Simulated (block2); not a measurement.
# InF (SMILES [F][In]) at DMRG/STO-6G, part 2 of 2

block2 0.5.4. The steps go on from the part before.

## Step 3: The distorted shape: the energy at DMRG/STO-6G

integrals.py reads:

```python
from pyscf import ao2mo, cc, dft, gto, mcscf, mp, scf
from pyscf.tools import fcidump

geom = """
F      0.000000     0.000000    -0.582220
In     0.000000     0.000000     2.009580
"""
mol = gto.M(
    atom=geom,
    basis="sto-6g",
    spin=0,
    verbose=3,
)
print("nao                           : %d" % (mol.nao))
mf = scf.RHF(mol)
mf.conv_tol = 1e-10
mf.max_cycle = 200
mf.kernel()
if not mf.converged:
    mf = mf.newton().run(mf.mo_coeff, mf.mo_occ)
print(f"E(HF)                         : {mf.e_tot:.10f}")
ref = mf
pt = mp.MP2(ref, frozen=19).run()
mycc = cc.CCSD(ref, frozen=19)
mycc.max_cycle = 150
mycc.kernel()
print("MP2 total energy              : %.10f" % (pt.e_tot))
if mycc.converged:
    print("E(CCSD)                       : %.10f" % (mycc.e_tot))
    print("E(CCSD(T))                    : %.10f" % (mycc.e_tot + mycc.ccsd_t()))
    print(f"T1                            : {mycc.get_t1_diagnostic():.4f}")
ks = dft.RKS(mol, xc="tpssh").set(conv_tol=1e-9, verbose=3).run()
if ks.converged:
    print(f"E(TPSSh)                      : {ks.e_tot:.8f}")
ks = dft.RKS(mol, xc="bhandhlyp").set(conv_tol=1e-9, verbose=3).run()
if ks.converged:
    print("E(BHLYP)                      : %.8f" % (ks.e_tot))
ks = dft.RKS(mol, xc="pbe0").set(conv_tol=1e-9, verbose=3).run()
if ks.converged:
    print(f"E(PBE0)                       : {ks.e_tot:.8f}")
ks = dft.RKS(mol, xc="wb97x").set(conv_tol=1e-9, verbose=3).run()
if ks.converged:
    print("E(wB97X)                      : %.8f" % (ks.e_tot))
occ_no, mo = mcscf.addons.make_natural_orbitals(mp.MP2(mf, frozen=19).run())
mf.mo_coeff = mo
cas = mcscf.CASCI(mf, 13, 20)
h1, ecore = cas.get_h1eff()
fcidump.from_integrals("FCIDUMP", h1, cas.get_h2eff(), 13, 20, nuc=ecore, ms=0)
ci = mcscf.CASCI(mf, 13, (10, 10))
ci.fix_spin_(ss=0)
ci.fcisolver.conv_tol = 1e-10
ci.fcisolver.max_cycle = 200
ci.kernel()
print(f"exact diagonalisation         : {ci.e_tot:.10f}")
```

block.conf reads:

```
sym c1
orbitals FCIDUMP
nelec 20
spin 0
irrep 1
occ 2 2 2 2 2 2 2 2 2 2 0 0 0
cbias 0.1
schedule
0 25 1E-09 1E-03
4 50 1E-09 1E-04
7 75 1E-09 1E-04
10 100 1E-09 1E-05
12 100 1E-10 0.0
end
maxiter 18
sweep_tol 1E-06
fiedler
mem 2g
num_thrds 1
prefix ./tmp
outputlevel 2
onepdm
```

Launch:

```console
$ python integrals.py && block2main block.conf
```

What it wrote:

```text
$ python integrals.py
nao                           : 32
converged SCF energy = -5811.45258448557
E(HF)                         : -5811.4525844856
E(RMP2) = -5811.51114274996  E_corr = -0.0585582643889637
E(SCS-RMP2) = -5811.52016449648  E_corr = -0.0675800109126858
E(CCSD) = -5811.543306168124  E_corr = -0.09072168255640577
MP2 total energy              : -5811.5111427500
E(CCSD)                       : -5811.5433061681
CCSD(T) correction = -0.00454160469552973
E(CCSD(T))                    : -5811.5478477728
T1                            : 0.0283
converged SCF energy = -5813.82938647093
E(TPSSh)                      : -5813.82938647
converged SCF energy = -5814.03565316328
E(BHLYP)                      : -5814.03565316
converged SCF energy = -5813.56161426342
E(PBE0)                       : -5813.56161426
converged SCF energy = -5814.05880208418
E(wB97X)                      : -5814.05880208
E(RMP2) = -5811.51114274996  E_corr = -0.0585582643889637
E(SCS-RMP2) = -5811.52016449648  E_corr = -0.0675800109126858
CASCI E = -5811.55258197697  E(CI) = -99.5735535757640  S^2 = 0.0000000
exact diagonalisation         : -5811.5525819770

$ block2main block.conf

********************************** INPUT START **********************************
sym                                                             c1
orbitals                                                   FCIDUMP
nelec                                                           20
spin                                                             0
irrep                                                            1
occ                                      2 2 2 2 2 2 2 2 2 2 0 0 0
cbias                                                          0.1
maxiter                                                         18
sweep_tol                                                    1E-06
fiedler
mem                                                             2g
num_thrds                                                        1
prefix                                                       ./tmp
outputlevel                                                      2
onepdm
schedule                  Sweep   0-   3 : Mmps =    25 Noise =     0.001 DavTol =     1e-09
                          Sweep   4-   6 : Mmps =    50 Noise =    0.0001 DavTol =     1e-09
                          Sweep   7-   9 : Mmps =    75 Noise =    0.0001 DavTol =     1e-09
                          Sweep  10-  11 : Mmps =   100 Noise =     1e-05 DavTol =     1e-09
                          Sweep  12-  17 : Mmps =   100 Noise =         0 DavTol =     1e-10
********************************** INPUT END   **********************************

SPIN ADAPTED - REAL DOMAIN - DOUBLE PREC
qc mpo type =  QCTypes.Conventional
 UseMainStack = 0 MinDiskUsage = 1 MinMemUsage = 0 IBuf = 0 OBuf = 0
 FPCompression: prec = 1.00e-16 chunk = 1024
 IMain = 0 B / 134 MB DMain = 0 B / 687 MB ISeco = 0 B / 57.2 MB DSeco = 0 B / 1.01 GB
 OpenMP = 1 TBB = 0 BLIS = 0 MKL = NONE  SeqType = Tasked AlignType = None MKLIntLen = 4
 THREADING = 2 layers : Global | Operator BatchedGEMM
 NUMBER : Global = 1 Operator = 1 Quanta = 0 MKL = 1
 COMPLEX = 1 SINGLE-PREC = 1 KSYMM = 0
using fiedler reorder =  [ 6  7  5  9 10  8 12 11  0  2  1  3  4]
read integral finished 0.007294946815818548
integral sym error =            0
MinMPOMemUsage =  False
MPS =  CCRRRRRRRRRRR 0 2 < N=20 S=0 PG=0 >
GS INIT MPS BOND DIMS =       1     3    10    31    31    30    29    29    29    31    31    10     3     1
pre-mpo memory usage =  154 MB
build mpo start ...
build mpo finished ... Tread = 0.000 Twrite = 0.000 T = 0.010
simpl mpo start ...
simpl mpo finished ... Tread = 0.000 Twrite = 0.000 T = 0.032
GS MPO BOND DIMS =      18    25    36    51    70    93    93    70    51    36    25    18     1
build 1pdm mpo 0.06941535882651806
build identity mpo 0.07043457683175802
memory usage =  168 MB
para mpo finished 0.07094349199905992
Environment initialization | Nsites =    13 | Center =     0
 INIT-R <-- Site =   10 ..  Bmem =   296 B Rmem =   296 B T = 0.00
 INIT-R <-- Site =    9 ..  Bmem = 3.45 KB Rmem = 3.45 KB T = 0.00
 INIT-R <-- Site =    8 ..  Bmem = 48.5 KB Rmem = 36.2 KB T = 0.00
 INIT-R <-- Site =    7 ..  Bmem =  484 KB Rmem = 51.2 KB T = 0.00
 INIT-R <-- Site =    6 ..  Bmem =  602 KB Rmem = 67.9 KB T = 0.01
 INIT-R <-- Site =    5 ..  Bmem =  784 KB Rmem =  195 KB T = 0.01
 INIT-R <-- Site =    4 ..  Bmem =  854 KB Rmem = 92.1 KB T = 0.01
 INIT-R <-- Site =    3 ..  Bmem =  682 KB Rmem = 62.4 KB T = 0.00
 INIT-R <-- Site =    2 ..  Bmem =  482 KB Rmem = 51.2 KB T = 0.00
 INIT-R <-- Site =    1 ..  Bmem =  390 KB Rmem = 36.2 KB T = 0.00
 INIT-R <-- Site =    0 ..  Bmem =  222 KB Rmem = 3.45 KB T = 0.00
Time init sweep =        0.047 | MaxBmem =  784 KB | MaxRmem =  195 KB
 | Tread = 0.000 | Twrite = 0.002 | Tfpread = 0.000 | Tfpwrite = 0.001 | data = 612 KB | cpsd = 479 KB | Tasync = 0.000

env init finished 0.11896187998354435

[... 4 lines left out ...]
 --> Site =    3-   4 .. Mmps =   25 Ndav =  33 E =  -5811.0626542483 Error = 2.68e-06 FLOPS = 1.54e+09 Tdav = 0.04 T = 0.05
[... 4 lines left out ...]
 --> Site =    8-   9 .. Mmps =   25 Ndav =   5 E =  -5811.5385971252 Error = 8.26e-06 FLOPS = 9.04e+08 Tdav = 0.00 T = 0.01
[... 13 lines left out ...]
 <-- Site =   10-  11 .. Mmps =    7 Ndav =   1 E =  -5811.5386023565 Error = 0.00e+00 FLOPS = 2.66e+08 Tdav = 0.00 T = 0.00
[... 4 lines left out ...]
 <-- Site =    5-   6 .. Mmps =   25 Ndav =  11 E =  -5811.5459156448 Error = 8.81e-06 FLOPS = 1.36e+09 Tdav = 0.02 T = 0.04
[... 4 lines left out ...]
 <-- Site =    0-   1 .. Mmps =   12 Ndav =   1 E =  -5811.5519121171 Error = 1.24e-17 FLOPS = 2.44e+08 Tdav = 0.00 T = 0.00
[... 13 lines left out ...]
 --> Site =    4-   5 .. Mmps =   25 Ndav =  12 E =  -5811.5521957081 Error = 1.12e-04 FLOPS = 1.45e+09 Tdav = 0.01 T = 0.03
[... 4 lines left out ...]
 --> Site =    9-  10 .. Mmps =   25 Ndav =   2 E =  -5811.5521366254 Error = 1.44e-06 FLOPS = 5.58e+08 Tdav = 0.00 T = 0.00
[... 13 lines left out ...]
 <-- Site =    9-  10 .. Mmps =   13 Ndav =   2 E =  -5811.5521366249 Error = 0.00e+00 FLOPS = 5.62e+08 Tdav = 0.00 T = 0.00
[... 4 lines left out ...]
 <-- Site =    4-   5 .. Mmps =   25 Ndav =  12 E =  -5811.5522214020 Error = 7.21e-05 FLOPS = 1.45e+09 Tdav = 0.01 T = 0.02
[... 13 lines left out ...]
 --> Site =    0-   1 .. Mmps =    3 Ndav =   1 E =  -5811.5521233282 Error = 0.00e+00 FLOPS = 2.25e+08 Tdav = 0.00 T = 0.00
[... 4 lines left out ...]
 --> Site =    5-   6 .. Mmps =   50 Ndav =   8 E =  -5811.5524187654 Error = 1.49e-06 FLOPS = 2.34e+09 Tdav = 0.02 T = 0.04
[... 4 lines left out ...]
 --> Site =   10-  11 .. Mmps =   27 Ndav =   1 E =  -5811.5524447291 Error = 8.10e-15 FLOPS = 7.89e+08 Tdav = 0.00 T = 0.01
[... 13 lines left out ...]
 <-- Site =    8-   9 .. Mmps =   36 Ndav =   1 E =  -5811.5524447291 Error = 1.11e-15 FLOPS = 1.19e+09 Tdav = 0.00 T = 0.01
[... 4 lines left out ...]
 <-- Site =    3-   4 .. Mmps =   50 Ndav =   7 E =  -5811.5525638066 Error = 1.09e-06 FLOPS = 2.36e+09 Tdav = 0.01 T = 0.02
[... 13 lines left out ...]
 --> Site =    1-   2 .. Mmps =    9 Ndav =   1 E =  -5811.5525657166 Error = 0.00e+00 FLOPS = 9.93e+08 Tdav = 0.00 T = 0.00
[... 4 lines left out ...]
 --> Site =    6-   7 .. Mmps =   50 Ndav =   3 E =  -5811.5525764707 Error = 1.38e-06 FLOPS = 3.14e+09 Tdav = 0.02 T = 0.05
[... 4 lines left out ...]
 --> Site =   11-  12 .. Mmps =   11 Ndav =   1 E =  -5811.5525759242 Error = 1.66e-16 FLOPS = 3.32e+08 Tdav = 0.00 T = 0.00
[... 13 lines left out ...]
 <-- Site =    7-   8 .. Mmps =   75 Ndav =   3 E =  -5811.5525760235 Error = 1.26e-10 FLOPS = 2.73e+09 Tdav = 0.01 T = 0.02
[... 4 lines left out ...]
 <-- Site =    2-   3 .. Mmps =   75 Ndav =   2 E =  -5811.5525810707 Error = 3.58e-09 FLOPS = 1.64e+09 Tdav = 0.00 T = 0.01
[... 13 lines left out ...]
 --> Site =    2-   3 .. Mmps =   31 Ndav =   2 E =  -5811.5525810758 Error = 0.00e+00 FLOPS = 1.84e+09 Tdav = 0.00 T = 0.01
[... 4 lines left out ...]
 --> Site =    7-   8 .. Mmps =   75 Ndav =   2 E =  -5811.5525812138 Error = 1.63e-08 FLOPS = 2.87e+09 Tdav = 0.01 T = 0.03
[... 13 lines left out ...]
 <-- Site =   11-  12 .. Mmps =    3 Ndav =   1 E =  -5811.5525812170 Error = 0.00e+00 FLOPS = 6.07e+08 Tdav = 0.00 T = 0.00
[... 4 lines left out ...]
 <-- Site =    6-   7 .. Mmps =   75 Ndav =   3 E =  -5811.5525813163 Error = 2.26e-08 FLOPS = 3.67e+09 Tdav = 0.04 T = 0.08
[... 4 lines left out ...]
 <-- Site =    1-   2 .. Mmps =   53 Ndav =   1 E =  -5811.5525812379 Error = 3.99e-15 FLOPS = 1.24e+09 Tdav = 0.00 T = 0.01
[... 13 lines left out ...]
 --> Site =    3-   4 .. Mmps =   99 Ndav =   4 E =  -5811.5525814217 Error = 6.35e-15 FLOPS = 2.66e+09 Tdav = 0.01 T = 0.03
[... 4 lines left out ...]
 --> Site =    8-   9 .. Mmps =  100 Ndav =   2 E =  -5811.5525819242 Error = 1.01e-10 FLOPS = 2.37e+09 Tdav = 0.01 T = 0.03
[... 13 lines left out ...]
 <-- Site =   10-  11 .. Mmps =   10 Ndav =   1 E =  -5811.5525819244 Error = 0.00e+00 FLOPS = 1.40e+09 Tdav = 0.00 T = 0.01
[... 4 lines left out ...]
 <-- Site =    5-   6 .. Mmps =  100 Ndav =   2 E =  -5811.5525819410 Error = 7.48e-09 FLOPS = 3.95e+09 Tdav = 0.05 T = 0.13
 <-- Site =    4-   5 .. Mmps =  100 Ndav =   4 E =  -5811.5525819673 Error = 8.44e-09 FLOPS = 3.84e+09 Tdav = 0.05 T = 0.10
 <-- Site =    3-   4 .. Mmps =  100 Ndav =   1 E =  -5811.5525819592 Error = 5.62e-09 FLOPS = 2.71e+09 Tdav = 0.01 T = 0.03
 <-- Site =    2-   3 .. Mmps =  100 Ndav =   2 E =  -5811.5525819518 Error = 3.14e-11 FLOPS = 1.91e+09 Tdav = 0.00 T = 0.02
 <-- Site =    1-   2 .. Mmps =   57 Ndav =   1 E =  -5811.5525819518 Error = 4.53e-16 FLOPS = 1.50e+09 Tdav = 0.00 T = 0.01
 <-- Site =    0-   1 .. Mmps =   11 Ndav =   1 E =  -5811.5525819518 Error = 1.80e-16 FLOPS = 7.52e+08 Tdav = 0.00 T = 0.00
[... 8 lines left out ...]
Sweep =   12 | Direction =  forward | Bond dimension =  100 | Noise =  0.00e+00 | Dav threshold =  1.00e-10
 --> Site =    0-   1 .. Mmps =    3 Ndav =   1 E =  -5811.5525819518 Error = 0.00e+00 FLOPS = 7.50e+08 Tdav = 0.00 T = 0.00
 --> Site =    1-   2 .. Mmps =   10 Ndav =   1 E =  -5811.5525819518 Error = 0.00e+00 FLOPS = 1.47e+09 Tdav = 0.00 T = 0.01
 --> Site =    2-   3 .. Mmps =   31 Ndav =   2 E =  -5811.5525819519 Error = 3.54e-15 FLOPS = 2.07e+09 Tdav = 0.00 T = 0.01
 --> Site =    3-   4 .. Mmps =   77 Ndav =   4 E =  -5811.5525819595 Error = 1.06e-14 FLOPS = 2.87e+09 Tdav = 0.02 T = 0.04
 --> Site =    4-   5 .. Mmps =  100 Ndav =   4 E =  -5811.5525819675 Error = 1.96e-10 FLOPS = 3.80e+09 Tdav = 0.05 T = 0.08
 --> Site =    5-   6 .. Mmps =  100 Ndav =   3 E =  -5811.5525819725 Error = 7.95e-11 FLOPS = 4.03e+09 Tdav = 0.08 T = 0.12
 --> Site =    6-   7 .. Mmps =  100 Ndav =   2 E =  -5811.5525819740 Error = 3.10e-10 FLOPS = 3.97e+09 Tdav = 0.06 T = 0.12
 --> Site =    7-   8 .. Mmps =  100 Ndav =   2 E =  -5811.5525819744 Error = 5.11e-14 FLOPS = 3.66e+09 Tdav = 0.03 T = 0.06
 --> Site =    8-   9 .. Mmps =   62 Ndav =   2 E =  -5811.5525819745 Error = 7.03e-15 FLOPS = 2.83e+09 Tdav = 0.01 T = 0.04
 --> Site =    9-  10 .. Mmps =   31 Ndav =   1 E =  -5811.5525819745 Error = 1.01e-18 FLOPS = 1.64e+09 Tdav = 0.00 T = 0.01
 --> Site =   10-  11 .. Mmps =   10 Ndav =   1 E =  -5811.5525819745 Error = 1.12e-17 FLOPS = 5.60e+08 Tdav = 0.00 T = 0.01
 --> Site =   11-  12 .. Mmps =    3 Ndav =   1 E =  -5811.5525819745 Error = 2.01e-16 FLOPS = 5.54e+07 Tdav = 0.00 T = 0.00
Time elapsed =      3.806 | E =   -5811.5525819745 | DE = -7.19e-09 | DW = 3.10254e-10
Time sweep =        0.480 | 883 MFLOP/SWP
 | Dmem = 2.24 MB (6%) | Imem = 44.3 KB (96%) | Hmem = 11.1 MB | Wmem = 72.2 KB | Pmem = 0 B
 | Tread = 0.009 | Twrite = 0.007 | Tfpread = 0.008 | Tfpwrite = 0.005 | Tmporead = 0.000
 | data = 5.10 MB | cpsd = 3.39 MB | Tasync = 0.000
 | Trot = 0.028 | Tctr = 0.007 | Tint = 0.004 | Tmid = 0.017 | Tdctr = 0.004 | Tdiag = 0.007 | Tinfo = 0.010
 | Teff = 0.133 | Tprt = 0.000 | Teig = 0.248 | Tblk = 0.403 | Tmve = 0.076 | Tdm = 0.000 | Tsplt = 0.008 | Tsvd = 0.000 | Torth = 0.000

Final canonical form =  LLLLLLLLLLLLC 11
DMRG Energy = -5811.552581974517125
npdm string = ['(C+D)0']

Build NPDM MPO | Nsites =    13 | Nmaxops =  2 | SymbolFree = T | Cutoff = 0.00e+00
 Site =     0 /    13 .. L =        4 R =        1 M =            0 Tmid = 0.000 T = 0.000
 Site =     1 /    13 .. L =        4 R =       25 M =           25 Tmid = 0.000 T = 0.000
 Site =     2 /    13 .. L =        4 R =       23 M =           23 Tmid = 0.000 T = 0.000
 Site =     3 /    13 .. L =        4 R =       21 M =           21 Tmid = 0.000 T = 0.000
 Site =     4 /    13 .. L =        4 R =       19 M =           19 Tmid = 0.000 T = 0.000
 Site =     5 /    13 .. L =        4 R =       17 M =           17 Tmid = 0.000 T = 0.000
 Site =     6 /    13 .. L =        4 R =       15 M =           15 Tmid = 0.000 T = 0.000
 Site =     7 /    13 .. L =        4 R =       13 M =           13 Tmid = 0.000 T = 0.000
 Site =     8 /    13 .. L =        4 R =       11 M =           11 Tmid = 0.000 T = 0.000
 Site =     9 /    13 .. L =        4 R =        9 M =            9 Tmid = 0.000 T = 0.000
 Site =    10 /    13 .. L =        4 R =        7 M =            7 Tmid = 0.000 T = 0.000
 Site =    11 /    13 .. L =        4 R =        5 M =            5 Tmid = 0.000 T = 0.000
 Site =    12 /    13 .. L =        1 R =        4 M =            4 Tmid = 0.000 T = 0.000
Ttotal =      0.000

Environment initialization | Nsites =    13 | Center =    11
 INIT-L --> Site =    1 ..  Bmem =    80 B Rmem =    80 B T = 0.00
 INIT-L --> Site =    2 ..  Bmem =    80 B Rmem =   640 B T = 0.00
 INIT-L --> Site =    3 ..  Bmem =   640 B Rmem = 5.11 KB T = 0.00
 INIT-L --> Site =    4 ..  Bmem = 5.11 KB Rmem = 31.8 KB T = 0.00
 INIT-L --> Site =    5 ..  Bmem = 31.8 KB Rmem = 53.3 KB T = 0.00
 INIT-L --> Site =    6 ..  Bmem = 53.3 KB Rmem = 52.8 KB T = 0.00
 INIT-L --> Site =    7 ..  Bmem = 52.8 KB Rmem = 52.4 KB T = 0.00
 INIT-L --> Site =    8 ..  Bmem = 52.4 KB Rmem = 57.7 KB T = 0.00
 INIT-L --> Site =    9 ..  Bmem = 57.7 KB Rmem = 20.7 KB T = 0.00
 INIT-L --> Site =   10 ..  Bmem = 20.7 KB Rmem = 5.39 KB T = 0.00
 INIT-L --> Site =   11 ..  Bmem = 5.39 KB Rmem =   640 B T = 0.00
Time init sweep =        0.006 | MaxBmem = 52.4 KB | MaxRmem = 57.7 KB
 | Tread = 0.000 | Twrite = 0.001 | Tfpread = 0.000 | Tfpwrite = 0.000 | data = 281 KB | cpsd = 178 KB | Tasync = 0.000

Expectation | Direction = backward | BRA bond dimension =  100 | KET bond dimension =  100
 <-- Site =   11-  12 .. Nterms =            4 Error =  0.000000000000/ 0.000000000000 FLOPS = 3.54e+06 Tmult = 0.00 T = 0.00
 <-- Site =   10-  11 .. Nterms =            5 Error =  0.000000000000/ 0.000000000000 FLOPS = 1.07e+08 Tmult = 0.00 T = 0.00
 <-- Site =    9-  10 .. Nterms =            7 Error =  0.000000000000/ 0.000000000000 FLOPS = 8.20e+08 Tmult = 0.00 T = 0.00
 <-- Site =    8-   9 .. Nterms =            9 Error =  0.000000000000/ 0.000000000000 FLOPS = 2.37e+09 Tmult = 0.00 T = 0.00
 <-- Site =    7-   8 .. Nterms =           11 Error =  0.000000000000/ 0.000000000000 FLOPS = 2.64e+09 Tmult = 0.00 T = 0.00
 <-- Site =    6-   7 .. Nterms =           13 Error =  0.000000000000/ 0.000000000000 FLOPS = 2.84e+09 Tmult = 0.00 T = 0.01
 <-- Site =    5-   6 .. Nterms =           15 Error =  0.000000000000/ 0.000000000000 FLOPS = 3.03e+09 Tmult = 0.00 T = 0.01
 <-- Site =    4-   5 .. Nterms =           17 Error =  0.000000000000/ 0.000000000000 FLOPS = 2.86e+09 Tmult = 0.00 T = 0.01
 <-- Site =    3-   4 .. Nterms =           19 Error =  0.000000000000/ 0.000000000000 FLOPS = 1.87e+09 Tmult = 0.00 T = 0.01
 <-- Site =    2-   3 .. Nterms =           21 Error =  0.000000000000/ 0.000000000000 FLOPS = 1.38e+09 Tmult = 0.00 T = 0.01
 <-- Site =    1-   2 .. Nterms =           23 Error =  0.000000000000/ 0.000000000000 FLOPS = 1.18e+09 Tmult = 0.00 T = 0.01
 <-- Site =    0-   1 .. Nterms =           25 Error =  0.000000000000/ 0.000000000000 FLOPS = 5.11e+08 Tmult = 0.00 T = 0.01
Time elapsed =      0.060
Time sweep =        0.060 | 12.3 MFLOP/SWP
 | Dmem = 415 KB (16%) | Imem = 9.21 KB (92%) | Hmem = 2.74 MB | Wmem = 69.3 KB | MaxBmem = 253 KB | MaxRmem = 346 KB
 | Tread = 0.002 | Twrite = 0.003 | Tfpread = 0.002 | Tfpwrite = 0.002 | data = 1.63 MB | cpsd = 1.22 MB | Tasync = 0.000
 | Trot = 0.014 | Tctr = 0.000 | Tint = 0.000 | Tmid = 0.000 | Tdctr = 0.000 | Tdiag = 0.001 | Tinfo = 0.004
 | Teff = 0.012 | Texpt = 0.006 | Tblk = 0.036 | Tmve = 0.024

NPDM Sorting | Nsites =    13 | Nmaxops =  2 | DotSite = 2 | SymbolFree = T | Compressed = T | LowMem = F | Mem = 1.32 KB
 Site =     0 ..  T = 0.000
 Site =     1 ..  T = 0.000
 Site =     2 ..  T = 0.000
 Site =     3 ..  T = 0.000
 Site =     4 ..  T = 0.000
 Site =     5 ..  T = 0.000
 Site =     6 ..  T = 0.000
 Site =     7 ..  T = 0.000
 Site =     8 ..  T = 0.000
 Site =     9 ..  T = 0.000
 Site =    10 ..  T = 0.000
 Site =    11 ..  T = 0.000
Ttotal =      0.001

DMRG OCC =   2.000 2.000 2.000 2.000 2.000 2.000 1.953 1.953 1.891 1.782 0.223 0.100 0.100
```

It took 29 s on 1 thread of Arm Neoverse V2, shared host; peak memory 0.19 GiB.

## Step 4: Outcome

This closing draws on all 2 parts.

At DMRG/STO-6G, 19 core orbitals frozen:

```
                                                          quantity           value
                                  run 1, DMRG/STO-6G: total energy  -5811.63924 Eh
                run 1, DMRG/STO-6G: T1 diagnostic of the CCSD step           0.023
                                     distorted shape: total energy  -5811.55258 Eh
                   distorted shape: T1 diagnostic of the CCSD step           0.028
energy change with the F1–In2 bond stretched from 1.994 to 2.592 Å        2.358 eV
```

What this shows: With the F1–In2 bond stretched from 1.994 to 2.592 Å the energy rises by 2.36 eV (54 kcal/mol). The first shape isn't relaxed at this level, so the change isn't measured from a minimum. The minimal basis adds a large error of its own. The T1 diagnostic (run 1, DMRG/STO-6G) of 0.023 is above the customary mark for such species, so a single reference may not serve. Relativity is left out (run 1, DMRG/STO-6G) although the molecule holds a heavy atom. The T1 diagnostic (distorted shape) of 0.028 is above the customary mark for such species, so a single reference may not serve. Relativity is left out (distorted shape) although the molecule holds a heavy atom.
